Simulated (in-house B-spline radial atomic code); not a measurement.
# At²⁰⁺: binding energies from hole states

How tightly is each shell of At²⁰⁺ bound, and how much do the other electrons relax when one leaves?

Method: Dirac-Hartree-Fock, average of configuration, Fermi nucleus, basis-set limit. Code: in-house B-spline radial atomic code version 1.

## Step 1: What is computed

| Quantity | Value |
| --- | --- |
| element | astatine (Z = 85) |
| charge | +20 |
| electrons | 65 |
| configuration | [Kr] 4d10 4f14 5s2 5p3 |
| Hamiltonian | Dirac-Coulomb |
| nucleus | Fermi, rms radius 5.539 fm |

Outer shells as boxes (Hund's rule):

[Kr] 4d10 4f14 5s2 5p3
```
[Kr] core
4d [↑↓][↑↓][↑↓][↑↓][↑↓]
4f [↑↓][↑↓][↑↓][↑↓][↑↓][↑↓][↑↓]
5s [↑↓]
5p [↑ ][↑ ][↑ ]
```

The boxes draw the filling by Hund's rule, which heavy ions in jj coupling don't follow; these runs average over all states of the configuration.

Settings of the run:

```ini
Z = 85
electrons = 65.0
configuration = [Kr] 4d10 4f14 5s2 5p3
hamiltonian = dirac
method = hf
spin_polarised = False
nucleus = fermi
rms_radius = 5.539118752509976
mass_number = 210
atomic_mass = 209.987147423
speed_of_light = 137.035999084
```

From the earlier run of the reference: total energy -22762.205771 hartree. Levels, eight at most:

```csv
orbital,occupation,energy (eV),<r> (bohr)
4p3/2,4,-1227.43,0.3947
4d3/2,4,-999.23,0.3951
4d5/2,6,-970.47,0.4054
4f5/2,6,-672.77,0.4012
4f7/2,8,-665.89,0.4064
5s1/2,2,-614.21,0.7391
5p1/2,1,-560.31,0.7638
5p3/2,2,-521.31,0.8182
```

## Step 2: The 3p3/2 hole

In configurations, a minus sign after the shell means j = l − 1/2 and a plus sign j = l + 1/2; the count of electrons follows.

Settings: those of step 1 with these lines changed.

```diff
@@ -1,4 +1,4 @@
 Z = 85
-electrons = 65.0
-configuration = [Kr] 4d10 4f14 5s2 5p3
+electrons = 64.0
+configuration = 1s2 2s2 2p6 3s2 3p-2 3p+3 3d10 4s2 4p6 4d10 4f14 5s2 5p3
 hamiltonian = dirac
```

The program writes no log. Results of the run, from its result record (rounded, main fields):

```text
{
  "status": "converged",
  "scf [iteration, energy, orbital gradient]": [
    [1, -22436.7101896, 5.18],
    [2, -22572.8969151, 3.37],
    [3, -22614.8805652, 0.874],
    [4, -22618.549686, 0.213],
    [5, -22618.7623931, 0.123],
    [6, -22618.8308621, 0.00453],
    [7, -22618.8309043, 0.000383],
    [8, -22618.8309046, 4.58e-05],
    [9, -22618.8309046, 1.22e-06],
    [10, -22618.8309046, 3.17e-08]
  ],
  "energy [hartree]": {"total": -22618.8309046, "kinetic": 26697.0430741, "nuclear": -56301.9349148, "coulomb": 7364.29699454, "exact_exchange": -378.236058489},
  "breit [hartree]": {"gaunt": 31.03777, "retardation": -3.261172, "frequency_dependence": -0.6458557},
  "qed [hartree]": {"self_energy": 24.24477, "uehling": -5.407567, "wichmann_kroll": 0.2610839},
  "recoil [hartree]": 0.0350951,
  "total_with_corrections [hartree]": -22572.5667848,
  "orbitals [hartree, bohr; first row names the columns]": [
    ["name", "occ", "eps", "<r>"],
    ["1s1/2", 2.0, -3564.9479, 0.015287],
    ["2s1/2", 2.0, -669.71421, 0.063513],
    ["2p1/2", 2.0, -644.02933, 0.051986],
    ["2p3/2", 4.0, -548.01474, 0.061281],
    ["3s1/2", 2.0, -180.82351, 0.16452],
    ["3p1/2", 2.0, -169.57699, 0.15532],
    ["3p3/2", 3.0, -147.61859, 0.17246],
    ["3d3/2", 4.0, -129.08926, 0.14906],
    ["3d5/2", 6.0, -124.30787, 0.15402],
    ["4s1/2", 2.0, -58.090159, 0.35893],
    ["4p1/2", 2.0, -52.938899, 0.35902],
    ["4p3/2", 4.0, -47.195602, 0.39055],
    ["4d3/2", 4.0, -38.869163, 0.38968],
    ["4d5/2", 6.0, -37.76834, 0.39982],
    ["4f5/2", 6.0, -26.863145, 0.39073],
    ["4f7/2", 8.0, -26.56806, 0.3961],
    ["5s1/2", 2.0, -23.971809, 0.72727],
    ["5p1/2", 1.0, -21.965892, 0.74963],
    ["5p3/2", 2.0, -20.453536, 0.80262]
  ],
  "sum_r [bohr^k]": {"-1": 662.4524, "1": 19.46249, "2": 9.378411},
  "energy_minus_base [hartree]": 143.374866,
  "energy_minus_base_with_corrections [hartree]": 143.062303
}
```

Run time: 1.7 s. Hardware: 1 thread, shared host.

energy_minus_base is the energy less that of the reference run.

Radial density 4πr²n(r) and radial functions P(r) = rR(r):

```csv
r (bohr),4πr²n,3p3/2,5p3/2
0.00142,24.57,0.0171,0.0046
0.00212,40.97,0.0356,0.0095
0.00316,64.24,0.0728,0.0195
0.00471,92.42,0.1454,0.0388
0.00702,117.5,0.2807,0.0749
0.0105,126.5,0.5178,0.1378
0.0156,116.3,0.8749,0.2314
0.0233,112.3,1.3135,0.3427
0.0347,141.6,1.5886,0.3997
0.0517,157.8,1.2228,0.2667
0.0771,129.7,-0.1731,-0.1414
0.115,144.5,-2.0064,-0.5394
0.171,121.3,-2.6135,-0.2626
0.256,90.73,-1.4992,0.6272
0.381,98.00,-0.3684,0.5706
0.568,37.76,-0.0367,-0.7918
0.847,10.93,-0.0033,-1.3345
1.26,1.027,-0.0006,-0.5308
1.88,0.006491,0.0000,-0.0481
2.81,7.346e-07,0.0000,-0.0006
```

Clear maxima of the radial density (full grid of the record): 0.011, 0.052, 0.14, 0.31 bohr.

X-ray form factor of the spherical density:

```csv
sinθ/λ (1/Å),f (electrons)
0,64.000
0.1,63.316
0.2,61.349
0.3,58.328
0.4,54.575
0.6,46.185
0.8,38.225
1,31.572
1.4,22.316
1.8,17.194
2.5,13.043
4,7.493
6,4.594
```

## Step 3: The 3d3/2 hole

Settings: those of step 2 with these lines changed.

```diff
@@ -2,3 +2,3 @@
 electrons = 64.0
-configuration = 1s2 2s2 2p6 3s2 3p-2 3p+3 3d10 4s2 4p6 4d10 4f14 5s2 5p3
+configuration = 1s2 2s2 2p6 3s2 3p6 3d-3 3d+6 4s2 4p6 4d10 4f14 5s2 5p3
 hamiltonian = dirac
```

Result record:

```text
{
  "status": "converged",
  "scf [iteration, energy, orbital gradient]": [
    [1, -22454.6239055, 5.07],
    [2, -22591.3386545, 2.86],
    [3, -22633.7143034, 0.783],
    [4, -22637.4130902, 0.213],
    [5, -22637.6262512, 0.104],
    [6, -22637.6953252, 0.00363],
    [7, -22637.6953671, 0.000386],
    [8, -22637.6953675, 4.04e-05],
    [9, -22637.6953675, 1.08e-06],
    [10, -22637.6953675, 2.53e-08]
  ],
  "energy [hartree]": {"total": -22637.6953675, "kinetic": 26718.242027, "nuclear": -56330.9688111, "coulomb": 7353.93924875, "exact_exchange": -378.90783208},
  "breit [hartree]": {"gaunt": 31.14255, "retardation": -3.292552, "frequency_dependence": -0.6765278},
  "qed [hartree]": {"self_energy": 24.29907, "uehling": -5.407967, "wichmann_kroll": 0.2611283},
  "recoil [hartree]": 0.03532917,
  "total_with_corrections [hartree]": -22591.3343335,
  "orbitals [hartree, bohr; first row names the columns]": [
    ["name", "occ", "eps", "<r>"],
    ["1s1/2", 2.0, -3564.8427, 0.015288],
    ["2s1/2", 2.0, -670.25716, 0.063515],
    ["2p1/2", 2.0, -644.27568, 0.051979],
    ["2p3/2", 4.0, -548.69448, 0.061234],
    ["3s1/2", 2.0, -181.40197, 0.16438],
    ["3p1/2", 2.0, -169.56252, 0.15525],
    ["3p3/2", 4.0, -147.8379, 0.17172],
    ["3d3/2", 3.0, -129.44038, 0.14969],
    ["3d5/2", 6.0, -124.89114, 0.1538],
    ["4s1/2", 2.0, -58.140546, 0.35867],
    ["4p1/2", 2.0, -52.950687, 0.35888],
    ["4p3/2", 4.0, -47.269339, 0.39064],
    ["4d3/2", 4.0, -38.855102, 0.38896],
    ["4d5/2", 6.0, -37.822216, 0.39925],
    ["4f5/2", 6.0, -26.807974, 0.39138],
    ["4f7/2", 8.0, -26.605618, 0.39523],
    ["5s1/2", 2.0, -23.98367, 0.72693],
    ["5p1/2", 1.0, -21.970203, 0.74945],
    ["5p3/2", 2.0, -20.471259, 0.80193]
  ],
  "sum_r [bohr^k]": {"-1": 662.794, "1": 19.47077, "2": 9.373795},
  "energy_minus_base [hartree]": 124.510403,
  "energy_minus_base_with_corrections [hartree]": 124.294754
}
```

Run time: 1.6 s. Hardware: 1 thread, shared host.

## Step 4: The 3d5/2 hole

Settings: those of step 3 with these lines changed.

```diff
@@ -2,3 +2,3 @@
 electrons = 64.0
-configuration = 1s2 2s2 2p6 3s2 3p6 3d-3 3d+6 4s2 4p6 4d10 4f14 5s2 5p3
+configuration = 1s2 2s2 2p6 3s2 3p6 3d-4 3d+5 4s2 4p6 4d10 4f14 5s2 5p3
 hamiltonian = dirac
```

Result record:

```text
{
  "status": "converged",
  "scf [iteration, energy, orbital gradient]": [
    [1, -22459.3854403, 5.07],
    [2, -22595.9810147, 2.84],
    [3, -22638.2559164, 0.782],
    [4, -22641.9453965, 0.213],
    [5, -22642.158365, 0.103],
    [6, -22642.2272073, 0.00387],
    [7, -22642.2272495, 0.000384],
    [8, -22642.2272499, 4.03e-05],
    [9, -22642.2272499, 1.04e-06],
    [10, -22642.2272499, 2.53e-08]
  ],
  "energy [hartree]": {"total": -22642.2272499, "kinetic": 26732.0284482, "nuclear": -56352.4903446, "coulomb": 7357.34161191, "exact_exchange": -379.106965368},
  "breit [hartree]": {"gaunt": 31.22038, "retardation": -3.293437, "frequency_dependence": -0.6734482},
  "qed [hartree]": {"self_energy": 24.28708, "uehling": -5.407764, "wichmann_kroll": 0.2611189},
  "recoil [hartree]": 0.03531359,
  "total_with_corrections [hartree]": -22595.79801,
  "orbitals [hartree, bohr; first row names the columns]": [
    ["name", "occ", "eps", "<r>"],
    ["1s1/2", 2.0, -3564.5851, 0.015288],
    ["2s1/2", 2.0, -670.06406, 0.063519],
    ["2p1/2", 2.0, -644.28093, 0.052004],
    ["2p3/2", 4.0, -548.35884, 0.061227],
    ["3s1/2", 2.0, -181.34633, 0.16441],
    ["3p1/2", 2.0, -169.89393, 0.15521],
    ["3p3/2", 4.0, -147.61719, 0.17181],
    ["3d3/2", 4.0, -129.45266, 0.14887],
    ["3d5/2", 5.0, -124.7725, 0.15473],
    ["4s1/2", 2.0, -58.132734, 0.35872],
    ["4p1/2", 2.0, -52.970292, 0.35882],
    ["4p3/2", 4.0, -47.250382, 0.39077],
    ["4d3/2", 4.0, -38.907872, 0.38931],
    ["4d5/2", 6.0, -37.778115, 0.39887],
    ["4f5/2", 6.0, -26.877049, 0.39031],
    ["4f7/2", 8.0, -26.554264, 0.39614],
    ["5s1/2", 2.0, -23.981774, 0.72698],
    ["5p1/2", 1.0, -21.973259, 0.74938],
    ["5p3/2", 2.0, -20.466855, 0.80209]
  ],
  "sum_r [bohr^k]": {"-1": 663.0472, "1": 19.46925, "2": 9.375161},
  "energy_minus_base [hartree]": 119.978521,
  "energy_minus_base_with_corrections [hartree]": 119.831078
}
```

Wall time 1.6 s (1 thread, shared host).

## Step 5: The 4s hole

Settings: those of step 4 with these lines changed.

```diff
@@ -2,3 +2,3 @@
 electrons = 64.0
-configuration = 1s2 2s2 2p6 3s2 3p6 3d-4 3d+5 4s2 4p6 4d10 4f14 5s2 5p3
+configuration = 1s2 2s2 2p6 3s2 3p6 3d10 4s1 4p6 4d10 4f14 5s2 5p3
 hamiltonian = dirac
```

Result record:

```text
{
  "status": "converged",
  "scf [iteration, energy, orbital gradient]": [
    [1, -22536.3618912, 4.95],
    [2, -22664.3696073, 3.11],
    [3, -22702.9545212, 0.853],
    [4, -22706.3091838, 0.248],
    [5, -22706.5076848, 0.0992],
    [6, -22706.5697477, 0.00473],
    [7, -22706.5697904, 0.000373],
    [8, -22706.5697907, 4.14e-05],
    [9, -22706.5697907, 1e-06],
    [10, -22706.5697907, 3.08e-08]
  ],
  "energy [hartree]": {"total": -22706.5697907, "kinetic": 26772.0672432, "nuclear": -56517.3490007, "coulomb": 7420.81162211, "exact_exchange": -382.099655374},
  "breit [hartree]": {"gaunt": 31.323, "retardation": -3.312126, "frequency_dependence": -0.6759137},
  "qed [hartree]": {"self_energy": 24.19054, "uehling": -5.385536, "wichmann_kroll": 0.2600882},
  "recoil [hartree]": 0.03501156,
  "total_with_corrections [hartree]": -22660.1347251,
  "orbitals [hartree, bohr; first row names the columns]": [
    ["name", "occ", "eps", "<r>"],
    ["1s1/2", 2.0, -3562.1694, 0.015288],
    ["2s1/2", 2.0, -667.50554, 0.063547],
    ["2p1/2", 2.0, -641.67054, 0.052014],
    ["2p3/2", 4.0, -545.91762, 0.061265],
    ["3s1/2", 2.0, -179.87336, 0.16502],
    ["3p1/2", 2.0, -168.28809, 0.15575],
    ["3p3/2", 4.0, -146.3964, 0.17239],
    ["3d3/2", 4.0, -127.69788, 0.14964],
    ["3d5/2", 6.0, -123.12742, 0.15467],
    ["4s1/2", 1.0, -57.888765, 0.36174],
    ["4p1/2", 2.0, -52.429494, 0.36091],
    ["4p3/2", 4.0, -46.802834, 0.39316],
    ["4d3/2", 4.0, -38.559514, 0.39234],
    ["4d5/2", 6.0, -37.48513, 0.40243],
    ["4f5/2", 6.0, -26.610412, 0.39522],
    ["4f7/2", 8.0, -26.349656, 0.40019],
    ["5s1/2", 2.0, -23.88321, 0.72842],
    ["5p1/2", 1.0, -21.899937, 0.75174],
    ["5p3/2", 2.0, -20.398885, 0.80449]
  ],
  "sum_r [bohr^k]": {"-1": 664.9863, "1": 19.39497, "2": 9.378492},
  "energy_minus_base [hartree]": 55.6359798,
  "energy_minus_base_with_corrections [hartree]": 55.4943624
}
```

Run time: 1.6 s. Hardware: 1 thread, shared host.

## Step 6: The 4p1/2 hole

Settings: those of step 5 with these lines changed.

```diff
@@ -2,3 +2,3 @@
 electrons = 64.0
-configuration = 1s2 2s2 2p6 3s2 3p6 3d10 4s1 4p6 4d10 4f14 5s2 5p3
+configuration = 1s2 2s2 2p6 3s2 3p6 3d10 4s2 4p-1 4p+4 4d10 4f14 5s2 5p3
 hamiltonian = dirac
```

Result record:

```text
{
  "status": "converged",
  "scf [iteration, energy, orbital gradient]": [
    [1, -22541.8905112, 7.11],
    [2, -22663.1232802, 6.16],
    [3, -22707.6428726, 0.905],
    [4, -22711.317636, 0.57],
    [5, -22711.6911518, 0.225],
    [6, -22711.7818703, 0.123],
    [7, -22711.7953721, 0.0398],
    [8, -22711.7957692, 0.0122],
    [9, -22711.7958353, 0.0011],
    [10, -22711.7958362, 0.00033],
    [11, -22711.7958366, 9.94e-05],
    [12, -22711.7958366, 1.1e-05],
    [13, -22711.7958366, 7.04e-06],
    [14, -22711.7958366, 1.3e-06],
    [15, -22711.7958366, 2.77e-07]
  ],
  "energy [hartree]": {"total": -22711.7958366, "kinetic": 26779.303066, "nuclear": -56528.7989397, "coulomb": 7420.13770899, "exact_exchange": -382.437671915},
  "breit [hartree]": {"gaunt": 31.26758, "retardation": -3.305684, "frequency_dependence": -0.6768335},
  "qed [hartree]": {"self_energy": 24.27163, "uehling": -5.402958, "wichmann_kroll": 0.2608613},
  "recoil [hartree]": 0.03518795,
  "total_with_corrections [hartree]": -22665.3460564,
  "orbitals [hartree, bohr; first row names the columns]": [
    ["name", "occ", "eps", "<r>"],
    ["1s1/2", 2.0, -3562.304, 0.015288],
    ["2s1/2", 2.0, -667.59338, 0.063537],
    ["2p1/2", 2.0, -641.66229, 0.052019],
    ["2p3/2", 4.0, -545.97481, 0.061262],
    ["3s1/2", 2.0, -179.95563, 0.16485],
    ["3p1/2", 2.0, -168.21694, 0.15593],
    ["3p3/2", 4.0, -146.42369, 0.17239],
    ["3d3/2", 4.0, -127.68719, 0.14962],
    ["3d5/2", 6.0, -123.14361, 0.15466],
    ["4s1/2", 2.0, -57.609406, 0.36047],
    ["4p1/2", 1.0, -50.03765, 0.34205],
    ["4p3/2", 4.0, -46.943898, 0.39277],
    ["4d3/2", 4.0, -38.416107, 0.39274],
    ["4d5/2", 6.0, -37.530828, 0.40225],
    ["4f5/2", 6.0, -26.561888, 0.3954],
    ["4f7/2", 8.0, -26.365519, 0.40009],
    ["5s1/2", 2.0, -23.90851, 0.72901],
    ["5p1/2", 1.0, -24.621727, 0.76951],
    ["5p3/2", 2.0, -20.405598, 0.80448]
  ],
  "sum_r [bohr^k]": {"-1": 665.1213, "1": 19.39257, "2": 9.373715},
  "energy_minus_base [hartree]": 50.409934,
  "energy_minus_base_with_corrections [hartree]": 50.2830311
}
```

It took 2.1 s on 1 thread, shared host.

## Step 7: The 4p3/2 hole

Settings: those of step 6 with these lines changed.

```diff
@@ -2,3 +2,3 @@
 electrons = 64.0
-configuration = 1s2 2s2 2p6 3s2 3p6 3d10 4s2 4p-1 4p+4 4d10 4f14 5s2 5p3
+configuration = 1s2 2s2 2p6 3s2 3p6 3d10 4s2 4p-2 4p+3 4d10 4f14 5s2 5p3
 hamiltonian = dirac
```

Result record:

```text
{
  "status": "converged",
  "scf [iteration, energy, orbital gradient]": [
    [1, -22549.5272869, 4.54],
    [2, -22675.8536667, 2.66],
    [3, -22713.7343398, 0.742],
    [4, -22717.0311714, 0.205],
    [5, -22717.2283284, 0.098],
    [6, -22717.2891965, 0.00474],
    [7, -22717.2892398, 0.000367],
    [8, -22717.2892401, 4.31e-05],
    [9, -22717.2892401, 1.14e-06],
    [10, -22717.2892401, 2.83e-08]
  ],
  "energy [hartree]": {"total": -22717.2892401, "kinetic": 26799.632426, "nuclear": -56560.4478137, "coulomb": 7426.37548825, "exact_exchange": -382.84934071},
  "breit [hartree]": {"gaunt": 31.32245, "retardation": -3.306169, "frequency_dependence": -0.6670436},
  "qed [hartree]": {"self_energy": 24.26989, "uehling": -5.405536, "wichmann_kroll": 0.2610046},
  "recoil [hartree]": 0.03510825,
  "total_with_corrections [hartree]": -22670.7795404,
  "orbitals [hartree, bohr; first row names the columns]": [
    ["name", "occ", "eps", "<r>"],
    ["1s1/2", 2.0, -3562.0142, 0.015288],
    ["2s1/2", 2.0, -667.42381, 0.06354],
    ["2p1/2", 2.0, -641.55827, 0.052013],
    ["2p3/2", 4.0, -545.77491, 0.061269],
    ["3s1/2", 2.0, -179.82317, 0.16489],
    ["3p1/2", 2.0, -168.1868, 0.15576],
    ["3p3/2", 4.0, -146.25367, 0.1726],
    ["3d3/2", 4.0, -127.58156, 0.14966],
    ["3d5/2", 6.0, -123.00014, 0.15469],
    ["4s1/2", 2.0, -57.559362, 0.36046],
    ["4p1/2", 2.0, -52.5193, 0.36092],
    ["4p3/2", 3.0, -46.93058, 0.39205],
    ["4d3/2", 4.0, -38.534482, 0.39255],
    ["4d5/2", 6.0, -37.373031, 0.40279],
    ["4f5/2", 6.0, -26.560182, 0.39586],
    ["4f7/2", 8.0, -26.271701, 0.40088],
    ["5s1/2", 2.0, -23.896254, 0.72947],
    ["5p1/2", 1.0, -21.894381, 0.75205],
    ["5p3/2", 2.0, -20.381186, 0.80621]
  ],
  "sum_r [bohr^k]": {"-1": 665.4937, "1": 19.37673, "2": 9.364219},
  "energy_minus_base [hartree]": 44.9165304,
  "energy_minus_base_with_corrections [hartree]": 44.8495471
}
```

Wall time 1.6 s (1 thread, shared host).

## Step 8: What the holes cost

| hole | ΔSCF (eV) | with Breit, QED, recoil (eV) | −ε of the parent (eV) | −ε less ΔSCF (eV) |
| --- | --- | --- | --- | --- |
| 3p3/2 | 3901.43 | 3892.92 | 3923.43 | 22.00 |
| 3d3/2 | 3388.10 | 3382.23 | 3413.28 | 25.18 |
| 3d5/2 | 3264.78 | 3260.77 | 3289.12 | 24.33 |
| 4s | 1513.93 | 1510.08 | 1520.16 | 6.23 |
| 4p1/2 | 1371.72 | 1368.27 | 1379.15 | 7.43 |
| 4p3/2 | 1222.24 | 1220.42 | 1227.43 | 5.19 |

**Reading.** Koopmans' values overshoot, as they freeze the orbitals; relaxation lowers the cost by 22.0 eV for 3p3/2 and 5.19 eV for 4p3/2. The spin-orbit splitting of the 3d hole is 121.46 eV with those corrections. Two partly filled shells share a symmetry and can mix in the average, which may lower the energy, in these hole states: 3p3/2; 4p1/2; 4p3/2. Values are for the free ion, measured from the vacuum level.
